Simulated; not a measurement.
# KZn5Pd: a trial structure relaxed

Aim: relax KZn5Pd from this start, YbGa5Co type (P4/mmm, No. 123), and see where it ends.

Method: DFT PBE, scalar-relativistic, plane waves, PAW.

## (1) Starting point

The structure is tetragonal, space group P4/mmm (No. 123). The conventional cell has a = 4.202 Å, b = 4.202 Å, c = 6.746 Å, α = 90.00°, β = 90.00°, γ = 90.00°. Around K (site symmetry 4/mmm) lie 12 Zn at 2.95 to 2.97 Å and 2 Pd at 3.37 Å. Around Zn (site symmetry 4/mmm) lie 8 Zn at 2.95 Å and 4 K at 2.97 Å. Zn (site symmetry 2mm) is surrounded by 2 Pd at 2.47 Å and 1 Zn at 2.60 Å. Pd (site symmetry 4/mmm) has 8 Zn at 2.47 Å as nearest neighbours.

Structure file:

```
CELL_PARAMETERS angstrom
4.20176 0.00000 0.00000
0.00000 4.20176 0.00000
0.00000 0.00000 6.74588
ATOMIC_POSITIONS crystal
K 0.00000 0.00000 0.00000
Zn 0.50000 0.50000 0.00000
Zn 0.50000 0.00000 0.30735
Zn 0.00000 0.50000 0.30735
Zn 0.50000 0.00000 0.69265
Zn 0.00000 0.50000 0.69265
Pd 0.00000 0.00000 0.50000
```

## (2) Quick check of gap, pressure and forces

File input.yaml:

```yaml
crystal:
  lattice:
    - [4.2017566477, 0.0, 0.0]
    - [0.0, 4.2017566477, 0.0]
    - [0.0, 0.0, 6.7458751717]
  atoms:
    - { symbol: K, position: [0.0, 0.0, 0.0] }
    - { symbol: Zn, position: [0.5, 0.5, 0.0] }
    - { symbol: Zn, position: [0.5, 0.0, 0.30735] }
    - { symbol: Zn, position: [0.0, 0.5, 0.30735] }
    - { symbol: Zn, position: [0.5, 0.0, 0.69265] }
    - { symbol: Zn, position: [0.0, 0.5, 0.69265] }
    - { symbol: Pd, position: [0.0, 0.0, 0.5] }
basis:
  ecutwfc: 420
kpoints:
  mp_grid: { grid: [4, 4, 4] }
hamiltonian:
  xc: pbe
scf:
  occupations: { method: gaussian, width: 0.1 }
  lower_state_search: "off"
output:
  forces: true
  stress: true
  eigenvalues: true
```

Command:

```console
dft run input.yaml --threads 1 --pin off --max-ram 2560MiB --backend cpu --events-out ev --progress --plain --runs-dir out
```

What it wrote (excerpt; [...] marks lines left out):

```text
Warning: RAYON_NUM_THREADS=1 ignored (pool sized by the plan → 1); use --threads N
[...]
Pseudopotentials: kind: paw
Pseudopotential: K, paw, valence charge 9, recommended cutoff 420 eV (normal), K.paw
Pseudopotential: Zn, paw, valence charge 12, recommended cutoff 420 eV (normal), Zn.paw
Pseudopotential: Pd, paw, valence charge 18, recommended cutoff 420 eV (normal), Pd.paw
Functional definition: PBE
[...]
Crystal: 7 atoms, lattice volume = 119.097 Å³
Basis set: ecut = 420 eV, 2291 PW (Γ), exchange–correlation on 60×60×96 points (8 copies of the dense FFT grid, shifted against one another)
Bands: 53, of which v1, the nominal top of the filled ones, is band 44 counted from 1 (43 counted from 0)
Symmetry: 16 space group operations
[...]
Free energy (F): -25104.467513 eV
[...]
E sigma→0 (E₀):  -25104.461721 eV
Entropy (-TS):   -0.011584 eV (-1.655 meV/atom)
Fermi energy:    10.927650 eV
[...]
--- Forces (eV/Å), atoms counted from 1 ---
  atom   1  K      0.00000000    -0.00000000     0.00000000
  atom   2  Zn     0.00000000     0.00000000     0.00000000
  atom   3  Zn     0.00000000     0.00000000    -0.47189894
  atom   4  Zn     0.00000000     0.00000000    -0.47189894
  atom   5  Zn     0.00000000     0.00000000     0.47189894
  atom   6  Zn     0.00000000     0.00000000     0.47189894
  atom   7  Pd     0.00000000     0.00000000     0.00000000
[...]
--- Stress (GPa, compression-positive) ---
       13.672678       0.000000       0.000000
        0.000000      13.672678       0.000000
        0.000000       0.000000      14.932364
  P = ⅓ Tr σ = 14.0926 GPa (140.926 kbar)
--- Band table (eV; the first three rows and the last of 18) ---
[...]
```

Run time: 11 s. Hardware: 1 thread of Intel Xeon at 2.70GHz, shared host; peak memory 0.44 GiB.

Read-out: pressure 14.1 GPa, largest force 0.47 eV/Å, gap on this mesh none (metal). With stress or forces this large, a rough relaxation on a coarse mesh goes ahead of the careful one.

[end of part 1 of 3]
